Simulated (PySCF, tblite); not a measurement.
**C₆H₁₀BBrO: geometry, infrared bands and NMR shifts**

Aim: predict the infrared bands and NMR shifts of C₆H₁₀BBrO (`CO/C=C/C=C(\C)BBr`).

Programs: tblite 0.8.0 and PySCF 2.14.0, with density-fitted response routines of our own. Each step states its level of theory. These are calculated values for one molecule in the gas phase, unless marked as measured. Atoms are numbered from 0 throughout.

### 1 The molecule as given

19 atoms, charge 0, multiplicity 1; geometry from: force field or distance geometry start.

Bonds of the start (Å): C0–O1 1.39, O1–C2 1.36, C2–C3 1.32, C3–C4 1.46, C4–C5 1.34, C5–C6 1.48, C5–B7 1.55, B7–Br8 2.00, C0–H9 1.10, C0–H10 1.11, C0–H11 1.13, C2–H12 1.10, C3–H13 1.09, C4–H14 1.09, C6–H15 1.12, C6–H16 1.10, C6–H17 1.13, B7–H18 1.19.

### 2 Relaxing the molecule with GFN2-xTB

What the job is given:

```
{"job": {"kind": "relax", "xc": "GFN2-xTB", "basis": "xTB"}, "charge": 0, "multiplicity": 1}
C      3.513900    -0.230300    -0.831300
O      2.926700     0.704800     0.020600
C      1.621600     1.056200     0.134100
C      0.591200     0.231000     0.108100
C     -0.746200     0.796000     0.243200
C     -1.852700     0.036900     0.229700
C     -1.758900    -1.439200     0.101900
B     -3.227600     0.740700     0.368600
Br    -4.127600     1.521800    -1.236200
H      4.596700    -0.292400    -0.660500
H      3.314900     0.034900    -1.895300
H      3.111200    -1.277700    -0.714000
H      1.390100     2.129700     0.240500
H      0.783500    -0.838100     0.016500
H     -0.920400     1.872900     0.334900
H     -2.694500    -1.859500    -0.356700
H     -0.937000    -1.781900    -0.538400
H     -1.680200    -1.854100     1.148200
H     -3.914500     0.457500     1.293900
```

Run with:

```console
$ OMP_NUM_THREADS=1 python probes_run.py task.json out
```

This one command runs all jobs of the session in turn.

The log of the run:

```text
step      E/eV     max force
  0    -742.35009    1.933
  1    -742.59675    1.372
  2    -742.76138    1.069
  3    -742.84027    0.795
  4    -742.89163    0.615
  5    -742.92006    0.467
  6    -742.93975    0.445
  7    -742.95569    0.330
  8    -742.96392    0.302
  9    -742.97351    0.244
 10    -742.98481    0.333
 11    -742.99681    0.300
 12    -743.00833    0.343
 13    -743.02026    0.282
 14    -743.03352    0.318
 15    -743.04857    0.312
 16    -743.06216    0.297
 17    -743.07305    0.219
 18    -743.08239    0.212
 19    -743.09011    0.206
 20    -743.09743    0.203
 21    -743.10554    0.232
 22    -743.11439    0.229
 23    -743.12418    0.235
 24    -743.13458    0.238
 25    -743.14602    0.274
 26    -743.16070    0.317
 27    -743.17871    0.366
 28    -743.19672    0.319
 29    -743.21334    0.321
 30    -743.23191    0.315
 31    -743.25658    0.386
 32    -743.28397    0.380
 33    -743.30417    0.264
 34    -743.28818    0.820
 35    -743.32215    0.299
 36    -743.32803    0.236
 37    -743.34061    0.164
 38    -743.34698    0.183
 39    -743.35373    0.195
 40    -743.36143    0.187
 41    -743.37000    0.198
 42    -743.37646    0.215
 43    -743.38155    0.214
 44    -743.38574    0.191
 45    -743.39121    0.122
 46    -743.39486    0.148
 47    -743.40243    0.158
 48    -743.40825    0.161
 49    -743.41387    0.148
 50    -743.41816    0.157
 51    -743.42212    0.143
 52    -743.42572    0.114
 53    -743.42832    0.089
 54    -743.43005    0.115
 55    -743.43178    0.093
 56    -743.43388    0.095
 57    -743.43715    0.097
 58    -743.43891    0.089
 59    -743.44063    0.088
 60    -743.44188    0.080
 61    -743.44321    0.092
 62    -743.44442    0.094
 63    -743.44544    0.080
 64    -743.44634    0.080
 65    -743.44742    0.077
 66    -743.44873    0.076
 67    -743.45014    0.102
 68    -743.45150    0.113
 69    -743.45304    0.103
 70    -743.45509    0.115
 71    -743.45765    0.124
 72    -743.46031    0.109
 73    -743.46247    0.104
 74    -743.46399    0.087
 75    -743.46530    0.096
 76    -743.46654    0.072
 77    -743.46758    0.065
 78    -743.46809    0.066
 79    -743.46880    0.059
 80    -743.46972    0.070
 81    -743.47043    0.068
 82    -743.47085    0.049
 83    -743.47122    0.046
 84    -743.47171    0.049
 85    -743.47229    0.057
 86    -743.47276    0.061
 87    -743.47312    0.050
 88    -743.47345    0.044
 89    -743.47381    0.042
 90    -743.47412    0.044
 91    -743.47440    0.041
 92    -743.47478    0.062
 93    -743.47533    0.069
 94    -743.47605    0.062
 95    -743.47681    0.081
 96    -743.47755    0.073
 97    -743.47822    0.047
 98    -743.47872    0.044
 99    -743.47901    0.038
100    -743.47919    0.031
101    -743.47940    0.029
102    -743.47970    0.037
103    -743.48012    0.042
104    -743.48054    0.046
105    -743.48089    0.047
106    -743.48127    0.042
107    -743.48172    0.038
108    -743.48207    0.030
109    -743.48222    0.023
110    -743.48226    0.015
111    -743.48229    0.010
112    -743.48231    0.009
```

Relaxation path: (not every step is listed)

| step | energy from step 0 (eV) | largest force (eV/Å) |
| --- | --- | --- |
| 0 | 0.0000 | 1.9335 |
| 1 | -0.2467 | 1.3723 |
| 2 | -0.4113 | 1.0686 |
| 3 | -0.4902 | 0.7953 |
| 4 | -0.5415 | 0.6152 |
| 5 | -0.5700 | 0.4674 |
| 6 | -0.5897 | 0.4455 |
| 7 | -0.6056 | 0.3297 |
| 8 | -0.6138 | 0.3025 |
| 17 | -0.7230 | 0.2194 |
| 26 | -0.8106 | 0.3172 |
| 35 | -0.9721 | 0.2990 |
| 44 | -1.0357 | 0.1908 |
| 53 | -1.0782 | 0.0893 |
| 62 | -1.0943 | 0.0938 |
| 71 | -1.1076 | 0.1242 |
| 80 | -1.1196 | 0.0703 |
| 89 | -1.1237 | 0.0418 |
| 98 | -1.1286 | 0.0441 |
| 107 | -1.1316 | 0.0383 |
| 108 | -1.1320 | 0.0303 |
| 109 | -1.1321 | 0.0234 |
| 110 | -1.1322 | 0.0151 |
| 111 | -1.1322 | 0.0103 |
| 112 | -1.1322 | 0.0092 |

Distances of close pairs at the start and the end, largest changes first:

| bond | before (Å) | after (Å) | change (Å) |
| --- | --- | --- | --- |
| B7–Br8 | 1.999 | 1.880 | -0.119 |
| C6–H17 | 1.128 | 1.090 | -0.038 |
| C6–H15 | 1.124 | 1.087 | -0.037 |
| C0–H11 | 1.128 | 1.094 | -0.034 |
| C3–C4 | 1.458 | 1.428 | -0.030 |
| C5–C6 | 1.485 | 1.512 | +0.027 |
| C2–C3 | 1.320 | 1.345 | +0.025 |
| C5–B7 | 1.551 | 1.530 | -0.021 |

The final coordinates are the input of the step that follows.

### 3 Vibrational analysis with GFN2-xTB

What the job is given:

```
{"job": {"kind": "ir", "xc": "GFN2-xTB", "basis": "xTB"}, "charge": 0, "multiplicity": 1}
C      3.347715    -0.331163    -0.528254
O      2.913482     1.004822    -0.396292
C      1.605666     1.232560    -0.218774
C      0.601407     0.341922    -0.132585
C     -0.748627     0.772383     0.041491
C     -1.850235    -0.025152     0.117184
C     -1.691214    -1.525289     0.022069
B     -3.254119     0.557574     0.288492
Br    -3.544792     2.411762     0.401400
H      4.419841    -0.282803    -0.708899
H      2.856186    -0.823945    -1.372302
H      3.155990    -0.901296     0.385776
H      1.418150     2.297067    -0.149292
H      0.795038    -0.717165    -0.199065
H     -0.876166     1.846397     0.111113
H     -2.659149    -2.017276     0.066683
H     -1.211269    -1.805184    -0.915369
H     -1.080453    -1.901050     0.842812
H     -4.207254    -0.124912     0.351514
```

The log of the run:

```text
mode    cm-1     km/mol
  1      51.2      0.16
  2      72.7      0.26
  3      96.5      0.02
  4     103.0      6.30
  5     130.7      0.65
  6     141.4      2.24
  7     203.3      0.13
  8     268.3      0.81
  9     288.1      1.16
 10     291.0      4.17
 11     330.0      7.05
 12     373.1      0.19
 13     478.3      0.66
 14     514.6     37.79
 15     625.8     14.43
 16     692.1    106.75
 17     713.3     18.37
 18     762.8      2.14
 19     866.8      1.45
 20     880.8     36.17
 21     973.4     56.43
 22     976.7     16.55
 23    1024.4     17.07
 24    1030.0      0.36
 25    1087.1    159.00
 26    1117.6      2.52
 27    1139.9      0.39
 28    1172.5    166.15
 29    1210.0    474.66
 30    1230.6     29.17
 31    1267.8    227.73
 32    1290.1      1.20
 33    1350.3     19.95
 34    1398.1      2.68
 35    1402.9      7.33
 36    1463.8      7.63
 37    1475.1     16.62
 38    1496.9      6.59
 39    1500.1      3.59
 40    1571.2    379.39
 41    1631.6    590.34
 42    2617.5    136.19
 43    2944.6     29.30
 44    2957.1     20.24
 45    2995.3     30.38
 46    3004.5     13.93
 47    3035.9     10.71
 48    3044.0     31.83
 49    3049.0     28.33
 50    3058.2     17.69
 51    3108.1     36.24
```

Hardware: 1 thread of Arm Neoverse V2, shared host.

Which atoms move in the most intense modes:

| cm⁻¹ | km/mol | atoms |
| --- | --- | --- |
| 692 | 106.8 | H18 56 %, B7 33 % |
| 1087 | 159.0 | H18 60 % |
| 1172 | 166.2 | O1 27 %, C2 17 %, C3 16 %, C4 15 % |
| 1210 | 474.7 | C5 18 %, H13 15 %, H14 13 %, H12 11 % |
| 1268 | 227.7 | C5 22 %, C3 17 %, H13 15 % |
| 1571 | 379.4 | C4 49 %, C5 37 % |
| 1632 | 590.3 | C2 50 %, C3 37 % |
| 2618 | 136.2 | H18 92 % |

### 4 Shielding tensors: PBE0/pcSseg-1

Settings changed since step 3:

```diff
@@ -1,2 +1,2 @@
-{"job": {"kind": "ir", "xc": "GFN2-xTB", "basis": "xTB"}, "charge": 0, "multiplicity": 1}
+{"job": {"kind": "nmr", "xc": "PBE0", "basis": "pcSseg-1"}, "charge": 0, "multiplicity": 1}
 C      3.347715    -0.331163    -0.528254
```

With the program's defaults for keys left out, this is: GIAO PBE0/pcSseg-1 NMR shielding, non-relativistic, gas phase.

The log of the run:

```text
coarse grid: 73496 points
cycle   1  E = -2907.7921893603  dE = -2.587e-02  |g| = 8.629e-01  |ddm| = 4.061e+00
cycle   2  E = -2907.7476839303  dE =  4.451e-02  |g| = 7.945e-01  |ddm| = 1.126e+00
cycle   3  E = -2907.8479521147  dE = -1.003e-01  |g| = 2.762e-01  |ddm| = 8.351e-01
cycle   4  E = -2907.8644649570  dE = -1.651e-02  |g| = 7.919e-02  |ddm| = 2.835e-01
cycle   5  E = -2907.8660042457  dE = -1.539e-03  |g| = 2.713e-02  |ddm| = 1.003e-01
cycle   6  E = -2907.8661742522  dE = -1.700e-04  |g| = 6.199e-03  |ddm| = 2.704e-02
cycle   7  E = -2907.8661817756  dE = -7.523e-06  |g| = 2.027e-03  |ddm| = 7.414e-03
final grid: 156464 points
cycle   8  E = -2907.8662396718  dE =  2.154e-06  |g| = 3.693e-03  |ddm| = 5.939e-03
cycle   9  E = -2907.8662312017  dE =  8.470e-06  |g| = 7.053e-03  |ddm| = 9.995e-03
cycle  10  E = -2907.8662429802  dE = -1.178e-05  |g| = 4.043e-04  |ddm| = 6.426e-03
cycle  11  E = -2907.8662430199  dE = -3.972e-08  |g| = 5.725e-05  |ddm| = 4.344e-04
cycle  12  E = -2907.8662430207  dE = -7.039e-10  |g| = 2.741e-05  |ddm| = 7.920e-05
converged SCF energy = -2907.8662430207

GIAO shielding tensors (ppm)
atom      isotropic    diamagn.    paramagn.     s11        s22        s33       span
  0 C      130.064     247.497    -117.433     99.934    111.276    178.982     79.048
  1 O      191.358     391.870    -200.513     59.107    195.684    319.281    260.174
  2 C       16.512     254.245    -237.732    -78.658     34.541     93.653    172.311
  3 C       80.261     261.017    -180.756     -0.695     68.896    172.582    173.277
  4 C       28.571     257.072    -228.501    -78.025     11.248    152.491    230.516
  5 C       45.038     255.749    -210.711    -55.856     15.660    175.310    231.165
  6 C      166.057     248.807     -82.750    156.154    158.004    184.013     27.859
  7 B       37.227     189.406    -152.179     -1.229     13.057     99.854    101.084
  8 Br    2264.343    3125.068    -860.724   1603.024   2291.918   2898.089   1295.065
  9 H       27.408      26.730       0.678     23.323     26.074     32.828      9.505
 10 H       27.980      30.456      -2.475     24.786     26.400     32.755      7.968
 11 H       27.970      30.474      -2.504     24.853     26.114     32.942      8.089
 12 H       24.393      31.864      -7.471     20.776     23.815     28.588      7.812
 13 H       25.927      37.145     -11.218     22.241     23.217     32.323     10.081
 14 H       23.867      34.194     -10.328     19.944     20.254     31.402     11.458
 15 H       29.292      29.563      -0.271     24.905     28.389     34.582      9.678
 16 H       29.655      31.254      -1.599     25.482     28.664     34.819      9.337
 17 H       29.647      31.282      -1.635     25.602     28.342     34.997      9.395
 18 H       24.856      28.216      -3.359     21.949     22.903     29.716      7.767
```

Run time: 66 s. Hardware: 1 thread of Arm Neoverse V2, shared host; peak memory 1 GiB.

Shifts follow as δ = σ(reference) − σ, with reference shieldings (ppm) from runs at the same level and on the same kind of geometry: 1H TMS 31.72, 13C TMS 186.9, 17O H2O 336.1, 11B BF3·OEt2 100.1, 79Br HBr 2622. The references are single molecules in the gas phase, so shifts against H2O, NH3, PH3, H3PO4 or CFCl3 are not on the usual liquid scales and can be off by tens of ppm. Atoms listed in one row are averaged.

| atoms | environment | σ (ppm) | δ (ppm) | δ scaled to CDCl3 |
| --- | --- | --- | --- | --- |
| C2 | alkene carbon bearing oxygen | 16.5 | 170.4 | 164.4 |
| C4 | alkene CH | 28.6 | 158.4 | 152.6 |
| C5 | fully substituted alkene carbon | 45.0 | 141.9 | 136.6 |
| C3 | β carbon of an enol-ether or enamine type C=C | 80.3 | 106.7 | 102.2 |
| C0 | methyl carbon bonded to O | 130.1 | 56.9 | 53.6 |
| C6 | allylic methyl carbon | 166.1 | 20.9 | 18.5 |
| H14 | hydrogen on an alkene CH | 23.87 | 7.85 | 7.51 |
| H12 | hydrogen on an alkene carbon bearing oxygen | 24.39 | 7.32 | 7.01 |
| H18 | hydrogen on a boron bonded to C, Br | 24.86 | 6.86 | – |
| H13 | hydrogen on a β carbon of an enol-ether or enamine type C=C | 25.93 | 5.79 | 5.56 |
| H9, H10, H11 | hydrogen on a methyl carbon bonded to O | 27.79 | 3.93 | 3.81 |
| H15, H16, H17 | hydrogen on an allylic methyl carbon | 29.53 | 2.19 | 2.17 |
| O1 | ether oxygen | 191.4 | 144.7 | – |
| B7 | boron bonded to C, Br, H | 37.2 | 62.8 | – |
| Br8 | bromine bonded to B | 2264 | 358 | – |

The scaled column applies a straight-line fit of computed shieldings to shifts measured in CDCl3, with any fitted terms for Cl, Br or S neighbours (root-mean-square error 0.16 ppm for H, 1.9 ppm for C).

The run also stored atomic charges by several schemes (e):

| atoms | Mulliken | IAO | Hirshfeld | ESP fit |
| --- | --- | --- | --- | --- |
| C0 | -0.05 | -0.21 | -0.03 | -0.02 |
| O1 | -0.45 | -0.29 | -0.09 | -0.29 |
| C2 | 0.26 | 0.10 | 0.06 | 0.11 |
| C3 | -0.25 | -0.25 | -0.09 | -0.04 |
| C4 | -0.04 | -0.07 | -0.03 | -0.56 |
| C5 | -0.48 | -0.15 | -0.09 | 0.44 |
| C6 | -0.20 | -0.42 | -0.12 | -0.56 |
| B7 | 0.40 | -0.04 | 0.09 | -0.08 |
| Br8 | -0.26 | -0.03 | -0.06 | -0.12 |

Mayer bond orders: C0–O1 0.89, O1–C2 1.08, C2–C3 1.65, C3–C4 1.18, C4–C5 1.67, C5–C6 1.08, C5–B7 1.08, B7–Br8 1.08.

Orbitals, density, ELF and potential are computed afterwards from the orbital file.

Frontier orbitals at PBE0/pcSseg-1, with the share of their density that lies nearest to each atom:

| orbital | energy (eV) | lies on |
| --- | --- | --- |
| HOMO | -6.38 | C5 27 %; C2, C3 about 14 % each; O1 10 % |
| LUMO | -2.01 | B7 28 %; C4 19 %; C2 15 % |

ELF in a plane through or near 15 of the atoms.

Ten even steps from '0' (0.00) to '9' (1.00):
```
0000000000000000000000000000
0000000000000000000111000000
0000000000000000003443210000
0000000000773000027877752000
0000000001999016118743875000
0000001200999069808437885000
0000006852895089904722763000
0000007977124169801687310000
0000102727386778547234400000
0008996572152385828719996000
0009997842079633537779998000
0008996274099901695019996000
0001531231089204477810220000
0000000000012006619990000000
0000000000000003449993000000
0000000000000000118981000000
0000000000000000000100000000
0000000000000000000000000000
0000000000000000000000000000
0000000000000000000000000000
```
The map spans 14.1 Å across and 10.0 Å up, centred on the molecule. Atoms in the plane (x, y in Å): C0 (-3.4, -0.3), O1 (-2.9, 1.0), C2 (-1.6, 1.2), C3 (-0.6, 0.3), C4 (0.8, 0.8), C5 (1.9, 0.0), C6 (1.7, -1.5), B7 (3.3, 0.6), Br8 (3.6, 2.4), H9 (-4.5, -0.3), H12 (-1.4, 2.3), H13 (-0.8, -0.7), H14 (0.9, 1.9), H15 (2.7, -2.0), H18 (4.2, -0.1).

On the surface of density 0.002 e/bohr³ the electrostatic potential runs from -0.80 V near Br8 to 1.24 V near H9.

### 5 What came out

```
                                                              quantity                                       value
                             strongest single infrared mode (GFN2-xTB)                       1632 cm⁻¹, 590 km/mol
                                          zero-point energy (GFN2-xTB)                               92.2 kcal/mol
                                13C shifts against TMS (PBE0/pcSseg-1)  170.4, 158.4, 141.9, 106.7, 56.9, 20.9 ppm
1H shifts against TMS (PBE0/pcSseg-1, means over atoms taken as alike)      7.85, 7.32, 6.86, 5.79, 3.93, 2.19 ppm
                                17O shifts against H2O (PBE0/pcSseg-1)                                   144.7 ppm
                           11B shifts against BF3·OEt2 (PBE0/pcSseg-1)                                    62.8 ppm
                               79Br shifts against HBr (PBE0/pcSseg-1)                                     358 ppm
                                 surface potential, least and greatest                          -0.80 V and 1.24 V
```

In words: Over 112 steps the energy fell by 1.132 eV; of the close pairs, B7–Br8 changed most, 1.999 to 1.880 Å. All 51 modes are real, so the xTB geometry is a minimum. The strongest single mode, at 1632 cm⁻¹, moves mainly C2 and C3. GFN2-xTB is a fitted tight-binding method: band positions and strengths are rough. Its intensities can rank the bands wrongly. At PBE0/pcSseg-1: The widest tensor belongs to Br8: span 1295 ppm, with a paramagnetic part of -861 ppm. By nearest atom (PBE0/pcSseg-1), the HOMO sits on C5 27 %; C2, C3 about 14 % each and the LUMO on B7 28 %; C4 19 %. Spin-orbit coupling is left out, which matters for shieldings and couplings at and beside the heavy atoms.
